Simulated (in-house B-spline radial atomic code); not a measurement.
# Cm³⁸⁺: binding energies from hole states

How much more does a second hole in Cm³⁸⁺ cost because of the first?

Method: Dirac-Hartree-Fock, average of configuration, Fermi nucleus, basis-set limit. Code: in-house B-spline radial atomic code version 1.

### Step 1. Starting point

```
element       : curium (Z = 96)
charge        : +38
electrons     : 58
configuration : [Kr] 4d10 4f12
Hamiltonian   : Dirac-Coulomb
nucleus       : Fermi, rms radius 5.815 fm
```

The outer shells:

[Kr] 4d10 4f12
```
[Kr] core
4d [↑↓][↑↓][↑↓][↑↓][↑↓]
4f [↑↓][↑↓][↑↓][↑↓][↑↓][↑ ][↑ ]
```

The boxes draw the filling by Hund's rule, which heavy ions in jj coupling don't follow; these runs average over all states of the configuration.

Settings, as recorded:

```ini
Z = 96
electrons = 58.0
configuration = [Kr] 4d10 4f12
hamiltonian = dirac
method = hf
spin_polarised = False
nucleus = fermi
rms_radius = 5.815319278795736
mass_number = 247
atomic_mass = 247.070352678
speed_of_light = 137.035999084
```

This reference run was done before. Its total energy is -30566.553142 hartree, and its levels are (the highest eight at most):

| orbital | occupation | energy (eV) | <r> (bohr) |
| --- | --- | --- | --- |
| 3d5/2 | 6 | -5370.84 | 0.1329 |
| 4s1/2 | 2 | -2958.32 | 0.2941 |
| 4p1/2 | 2 | -2776.76 | 0.2911 |
| 4p3/2 | 4 | -2460.84 | 0.3238 |
| 4d3/2 | 4 | -2173.31 | 0.3162 |
| 4d5/2 | 6 | -2114.23 | 0.3258 |
| 4f5/2 | 5.14286 | -1745.93 | 0.3043 |
| 4f7/2 | 6.85714 | -1729.60 | 0.3087 |

Single holes known from earlier runs (ΔSCF): 1s 130474.9 eV, 3p1/2 7306.06 eV, 3p3/2 6186.37 eV, 4s 2954.27 eV, 4p1/2 2772.49 eV, 4p3/2 2457.66 eV, 4f 1732.69 eV.

### Step 2. The 4s and 4p1/2 holes

In configurations, a minus sign after the shell means j = l − 1/2 and a plus sign j = l + 1/2; the count of electrons follows.

Changes to the settings of step 1:

```diff
@@ -1,4 +1,4 @@
 Z = 96
-electrons = 58.0
-configuration = [Kr] 4d10 4f12
+electrons = 56.0
+configuration = 1s2 2s2 2p6 3s2 3p6 3d10 4s1 4p-1 4p+4 4d10 4f12
 hamiltonian = dirac
```

Results of the run (chosen fields of its result record, rounded):

```text
{
  "status": "converged",
  "scf [iteration, energy, orbital gradient]": [
    [1, -30179.0854144, 5.2],
    [2, -30336.414603, 1.93],
    [3, -30351.5132571, 0.685],
    [4, -30353.4096999, 0.244],
    [5, -30353.6398891, 0.0713],
    [6, -30353.6663988, 0.00273],
    [7, -30353.6664252, 3.98e-05],
    [8, -30353.6664252, 1.16e-06],
    [9, -30353.6664252, 4.05e-08]
  ],
  "energy [hartree]": {"total": -30353.6664252, "kinetic": 38112.1289541, "nuclear": -75972.2645114, "coulomb": 7941.63081148, "exact_exchange": -435.161679408},
  "breit [hartree]": {"gaunt": 48.0366, "retardation": -5.007196, "frequency_dependence": -1.240075},
  "qed [hartree]": {"self_energy": 40.55727, "uehling": -10.8199, "wichmann_kroll": 0.6036519},
  "recoil [hartree]": 0.0381033,
  "total_with_corrections [hartree]": -30281.4979672,
  "orbitals [hartree, bohr; first row names the columns]": [
    ["name", "occ", "eps", "<r>"],
    ["1s1/2", 2.0, -4805.9677, 0.012806],
    ["2s1/2", 2.0, -964.86041, 0.052851],
    ["2p1/2", 2.0, -933.06857, 0.042577],
    ["2p3/2", 4.0, -758.48915, 0.053306],
    ["3s1/2", 2.0, -289.97573, 0.1375],
    ["3p1/2", 2.0, -275.51953, 0.12893],
    ["3p3/2", 4.0, -234.26617, 0.14768],
    ["3d3/2", 4.0, -211.896, 0.12712],
    ["3d5/2", 6.0, -203.77169, 0.13266],
    ["4s1/2", 1.0, -113.92193, 0.29206],
    ["4p1/2", 1.0, -107.27186, 0.28872],
    ["4p3/2", 4.0, -95.284771, 0.32111],
    ["4d3/2", 4.0, -84.768471, 0.31271],
    ["4d5/2", 6.0, -82.76682, 0.3217],
    ["4f5/2", 5.1429, -69.410501, 0.29865],
    ["4f7/2", 6.8571, -68.862801, 0.30283]
  ],
  "sum_r [bohr^k]": {"-1": 791.5827, "1": 11.51641, "2": 3.470844},
  "energy_minus_base [hartree]": 212.886717,
  "energy_minus_base_with_corrections [hartree]": 212.340119
}
```

Wall time 0.54 s (1 thread, shared host).

energy_minus_base is the energy less that of the reference run.

### Step 3. The 3p1/2 and 4p3/2 holes

Changes to the settings of step 2:

```diff
@@ -2,3 +2,3 @@
 electrons = 56.0
-configuration = 1s2 2s2 2p6 3s2 3p6 3d10 4s1 4p-1 4p+4 4d10 4f12
+configuration = 1s2 2s2 2p6 3s2 3p-1 3p+4 3d10 4s2 4p-2 4p+3 4d10 4f12
 hamiltonian = dirac
```

From the record:

```text
{
  "status": "converged",
  "scf [iteration, energy, orbital gradient]": [
    [1, -30015.1837258, 7.41],
    [2, -30185.5491533, 2.76],
    [3, -30202.3529978, 0.89],
    [4, -30204.4644125, 0.293],
    [5, -30204.7185811, 0.108],
    [6, -30204.7483748, 0.00305],
    [7, -30204.7484018, 6.01e-05],
    [8, -30204.7484019, 8.42e-07]
  ],
  "energy [hartree]": {"total": -30204.7484019, "kinetic": 37905.8090706, "nuclear": -75544.3612185, "coulomb": 7862.99098337, "exact_exchange": -429.187237301},
  "breit [hartree]": {"gaunt": 47.32768, "retardation": -4.930271, "frequency_dependence": -1.235233},
  "qed [hartree]": {"self_energy": 40.64786, "uehling": -10.84992, "wichmann_kroll": 0.6048611},
  "recoil [hartree]": 0.03838938,
  "total_with_corrections [hartree]": -30133.1450426,
  "orbitals [hartree, bohr; first row names the columns]": [
    ["name", "occ", "eps", "<r>"],
    ["1s1/2", 2.0, -4810.4387, 0.012804],
    ["2s1/2", 2.0, -968.08358, 0.052813],
    ["2p1/2", 2.0, -936.17115, 0.042586],
    ["2p3/2", 4.0, -761.64539, 0.053269],
    ["3s1/2", 2.0, -291.31518, 0.13712],
    ["3p1/2", 1.0, -277.76452, 0.12882],
    ["3p3/2", 4.0, -235.7048, 0.1474],
    ["3d3/2", 4.0, -213.35453, 0.12661],
    ["3d5/2", 6.0, -205.57052, 0.1321],
    ["4s1/2", 2.0, -114.23783, 0.2911],
    ["4p1/2", 2.0, -107.68133, 0.28756],
    ["4p3/2", 3.0, -95.904061, 0.31945],
    ["4d3/2", 4.0, -85.409384, 0.31087],
    ["4d5/2", 6.0, -83.059828, 0.32013],
    ["4f5/2", 5.1429, -69.806286, 0.29666],
    ["4f7/2", 6.8571, -69.178978, 0.30056]
  ],
  "sum_r [bohr^k]": {"-1": 787.1262, "1": 11.58777, "2": 3.488074},
  "energy_minus_base [hartree]": 361.80474,
  "energy_minus_base_with_corrections [hartree]": 360.693044
}
```

Wall time 0.51 s (1 thread, shared host).

### Step 4. The 4f and 4f holes

Changes to the settings of step 3:

```diff
@@ -2,3 +2,3 @@
 electrons = 56.0
-configuration = 1s2 2s2 2p6 3s2 3p-1 3p+4 3d10 4s2 4p-2 4p+3 4d10 4f12
+configuration = 1s2 2s2 2p6 3s2 3p6 3d10 4s2 4p6 4d10 4f10
 hamiltonian = dirac
```

From the record:

```text
{
  "status": "converged",
  "scf [iteration, energy, orbital gradient]": [
    [1, -30274.6707635, 6.21],
    [2, -30422.2469516, 1.74],
    [3, -30434.715734, 0.645],
    [4, -30436.3426752, 0.236],
    [5, -30436.552847, 0.0671],
    [6, -30436.5743873, 0.00207],
    [7, -30436.5744003, 3.91e-05],
    [8, -30436.5744003, 6.75e-07]
  ],
  "energy [hartree]": {"total": -30436.5744003, "kinetic": 38280.0535449, "nuclear": -76236.8076697, "coulomb": 7960.9695443, "exact_exchange": -440.789819776},
  "breit [hartree]": {"gaunt": 48.43231, "retardation": -5.049602, "frequency_dependence": -1.231328},
  "qed [hartree]": {"self_energy": 40.76437, "uehling": -10.87673, "wichmann_kroll": 0.6067592},
  "recoil [hartree]": 0.03819955,
  "total_with_corrections [hartree]": -30363.8904267,
  "orbitals [hartree, bohr; first row names the columns]": [
    ["name", "occ", "eps", "<r>"],
    ["1s1/2", 2.0, -4804.0943, 0.012807],
    ["2s1/2", 2.0, -964.00603, 0.052866],
    ["2p1/2", 2.0, -932.06728, 0.042591],
    ["2p3/2", 4.0, -757.57733, 0.053334],
    ["3s1/2", 2.0, -289.89103, 0.13745],
    ["3p1/2", 2.0, -275.40405, 0.12887],
    ["3p3/2", 4.0, -234.08139, 0.14779],
    ["3d3/2", 4.0, -211.62649, 0.12722],
    ["3d5/2", 6.0, -203.49489, 0.13274],
    ["4s1/2", 2.0, -113.99255, 0.29214],
    ["4p1/2", 2.0, -107.3172, 0.2889],
    ["4p3/2", 4.0, -95.47911, 0.32085],
    ["4d3/2", 4.0, -84.917666, 0.31256],
    ["4d5/2", 6.0, -82.687584, 0.32183],
    ["4f5/2", 4.2857, -69.459269, 0.29863],
    ["4f7/2", 5.7143, -68.83526, 0.30282]
  ],
  "sum_r [bohr^k]": {"-1": 794.3395, "1": 11.49593, "2": 3.454398},
  "energy_minus_base [hartree]": 129.978742,
  "energy_minus_base_with_corrections [hartree]": 129.94766
}
```

It took 0.5 s on 1 thread, shared host.

Radial density 4πr²n(r) and radial functions P(r) = rR(r):

```csv
r (bohr),4πr²n,4d5/2,4f7/2
0.00108,31.72,0.0001,0.0000
0.00156,49.13,0.0002,0.0000
0.00225,72.77,0.0004,0.0000
0.00324,101.4,0.0012,0.0000
0.00467,130.3,0.0033,0.0000
0.00673,149.6,0.0091,0.0001
0.00970,150.0,0.0241,0.0004
0.0140,136.2,0.0615,0.0016
0.0202,136.1,0.1479,0.0060
0.0291,167.6,0.3260,0.0207
0.0419,186.3,0.6352,0.0664
0.0604,157.3,1.0317,0.1924
0.0870,163.2,1.2371,0.4827
0.125,174.3,0.7573,0.9992
0.181,111.0,-0.6045,1.6373
0.261,117.4,-1.8586,1.9344
0.376,77.08,-1.7606,1.5098
0.542,12.24,-0.7383,0.6716
0.781,0.3223,-0.1151,0.1323
1.13,0.0007130,-0.0043,0.0075
```

Clear maxima of the radial density (full grid of the record): 0.0081, 0.042, 0.10, 0.26 bohr.

X-ray form factor of the spherical density:

| sinθ/λ (1/Å) | f (electrons) |
| --- | --- |
| 0 | 56.000 |
| 0.1 | 55.746 |
| 0.2 | 54.995 |
| 0.3 | 53.776 |
| 0.4 | 52.135 |
| 0.6 | 47.841 |
| 0.8 | 42.695 |
| 1 | 37.302 |
| 1.4 | 27.654 |
| 1.8 | 20.961 |
| 2.5 | 15.169 |
| 4 | 9.488 |
| 6 | 5.468 |

### Step 5. The 3p3/2 and 3p3/2 holes

Changes to the settings of step 4:

```diff
@@ -2,3 +2,3 @@
 electrons = 56.0
-configuration = 1s2 2s2 2p6 3s2 3p6 3d10 4s2 4p6 4d10 4f10
+configuration = 1s2 2s2 2p6 3s2 3p-2 3p+2 3d10 4s2 4p6 4d10 4f12
 hamiltonian = dirac
```

From the record:

```text
{
  "status": "converged",
  "scf [iteration, energy, orbital gradient]": [
    [1, -29905.2073113, 7.89],
    [2, -30086.9027583, 2.83],
    [3, -30104.662576, 0.994],
    [4, -30106.9215779, 0.339],
    [5, -30107.1964575, 0.11],
    [6, -30107.2282022, 0.00289],
    [7, -30107.2282244, 4.77e-05],
    [8, -30107.2282244, 9.37e-07]
  ],
  "energy [hartree]": {"total": -30107.2282244, "kinetic": 37922.5334756, "nuclear": -75404.7227893, "coulomb": 7802.11038845, "exact_exchange": -427.149299156},
  "breit [hartree]": {"gaunt": 47.276, "retardation": -4.857923, "frequency_dependence": -1.118354},
  "qed [hartree]": {"self_energy": 40.61559, "uehling": -10.88536, "wichmann_kroll": 0.6070831},
  "recoil [hartree]": 0.03810827,
  "total_with_corrections [hartree]": -30035.553074,
  "orbitals [hartree, bohr; first row names the columns]": [
    ["name", "occ", "eps", "<r>"],
    ["1s1/2", 2.0, -4812.3968, 0.012805],
    ["2s1/2", 2.0, -970.1496, 0.052811],
    ["2p1/2", 2.0, -938.86091, 0.042532],
    ["2p3/2", 4.0, -763.47288, 0.053301],
    ["3s1/2", 2.0, -292.37143, 0.13688],
    ["3p1/2", 2.0, -278.92038, 0.1282],
    ["3p3/2", 2.0, -237.26647, 0.14741],
    ["3d3/2", 4.0, -215.35427, 0.12631],
    ["3d5/2", 6.0, -206.67737, 0.13173],
    ["4s1/2", 2.0, -114.97425, 0.29025],
    ["4p1/2", 2.0, -108.42568, 0.28658],
    ["4p3/2", 4.0, -96.243103, 0.31827],
    ["4d3/2", 4.0, -85.935335, 0.30925],
    ["4d5/2", 6.0, -83.619426, 0.31861],
    ["4f5/2", 5.1429, -70.397942, 0.29391],
    ["4f7/2", 6.8571, -69.662604, 0.29853]
  ],
  "sum_r [bohr^k]": {"-1": 785.6721, "1": 11.68416, "2": 3.535255},
  "energy_minus_base [hartree]": 459.324917,
  "energy_minus_base_with_corrections [hartree]": 458.285012
}
```

Run time: 0.5 s. Hardware: 1 thread, shared host.

### Step 6. The 1s and 1s holes

Changes to the settings of step 5:

```diff
@@ -2,3 +2,3 @@
 electrons = 56.0
-configuration = 1s2 2s2 2p6 3s2 3p-2 3p+2 3d10 4s2 4p6 4d10 4f12
+configuration = 2s2 2p6 3s2 3p6 3d10 4s2 4p6 4d10 4f12
 hamiltonian = dirac
```

From the record:

```text
{
  "status": "converged",
  "scf [iteration, energy, orbital gradient]": [
    [1, -20677.975126, 6.68],
    [2, -20882.5052117, 2.24],
    [3, -20904.6038853, 0.782],
    [4, -20907.3348255, 0.274],
    [5, -20907.6530312, 0.0892],
    [6, -20907.6924222, 0.00223],
    [7, -20907.6924387, 2.29e-05],
    [8, -20907.6924387, 2.21e-06],
    [9, -20907.6924387, 1.05e-07]
  ],
  "energy [hartree]": {"total": -20907.6924387, "kinetic": 24951.1848858, "nuclear": -52836.6777262, "coulomb": 7343.56128022, "exact_exchange": -365.760878532},
  "breit [hartree]": {"gaunt": 16.53356, "retardation": -1.678233, "frequency_dependence": -0.08621877},
  "qed [hartree]": {"self_energy": 10.5881, "uehling": -2.360471, "wichmann_kroll": 0.1314581},
  "recoil [hartree]": 0.03154433,
  "total_with_corrections [hartree]": -20884.532693,
  "orbitals [hartree, bohr; first row names the columns]": [
    ["name", "occ", "eps", "<r>"],
    ["2s1/2", 2.0, -997.47562, 0.051979],
    ["2p1/2", 2.0, -977.37223, 0.041426],
    ["2p3/2", 4.0, -789.19244, 0.052215],
    ["3s1/2", 2.0, -299.30604, 0.13476],
    ["3p1/2", 2.0, -287.15923, 0.12536],
    ["3p3/2", 4.0, -242.45104, 0.14438],
    ["3d3/2", 4.0, -219.83254, 0.12387],
    ["3d5/2", 6.0, -210.86788, 0.12952],
    ["4s1/2", 2.0, -116.44804, 0.28687],
    ["4p1/2", 2.0, -110.30928, 0.282],
    ["4p3/2", 4.0, -97.595882, 0.31451],
    ["4d3/2", 4.0, -86.784992, 0.30585],
    ["4d5/2", 6.0, -84.353147, 0.31546],
    ["4f5/2", 5.1429, -70.306855, 0.29323],
    ["4f7/2", 6.8571, -69.62365, 0.29764]
  ],
  "sum_r [bohr^k]": {"-1": 550.4273, "1": 11.82696, "2": 3.520314},
  "energy_minus_base [hartree]": 9658.8607,
  "energy_minus_base_with_corrections [hartree]": 9609.30539
}
```

Wall time 0.53 s (1 thread, shared host).

### Step 7. Binding energies

| two holes | ΔSCF (eV) | less the two single holes (eV) |
| --- | --- | --- |
| 4s and 4p1/2 | 5792.94 | 66.18 |
| 3p1/2 and 4p3/2 | 9845.21 | 81.49 |
| 4f and 4f | 3536.90 | 71.52 |
| 3p3/2 and 3p3/2 | 12498.9 | 126.12 |
| 1s and 1s | 262831.0 | 1881.14 |

What this shows: Two holes cost more than the sum of each, because the second electron leaves a more charged ion. The excess runs from 66.2 eV (4s and 4p1/2) to 1881.1 eV (1s and 1s); it tends to be largest where both holes are compact. Values are for the free ion, measured from the vacuum level.
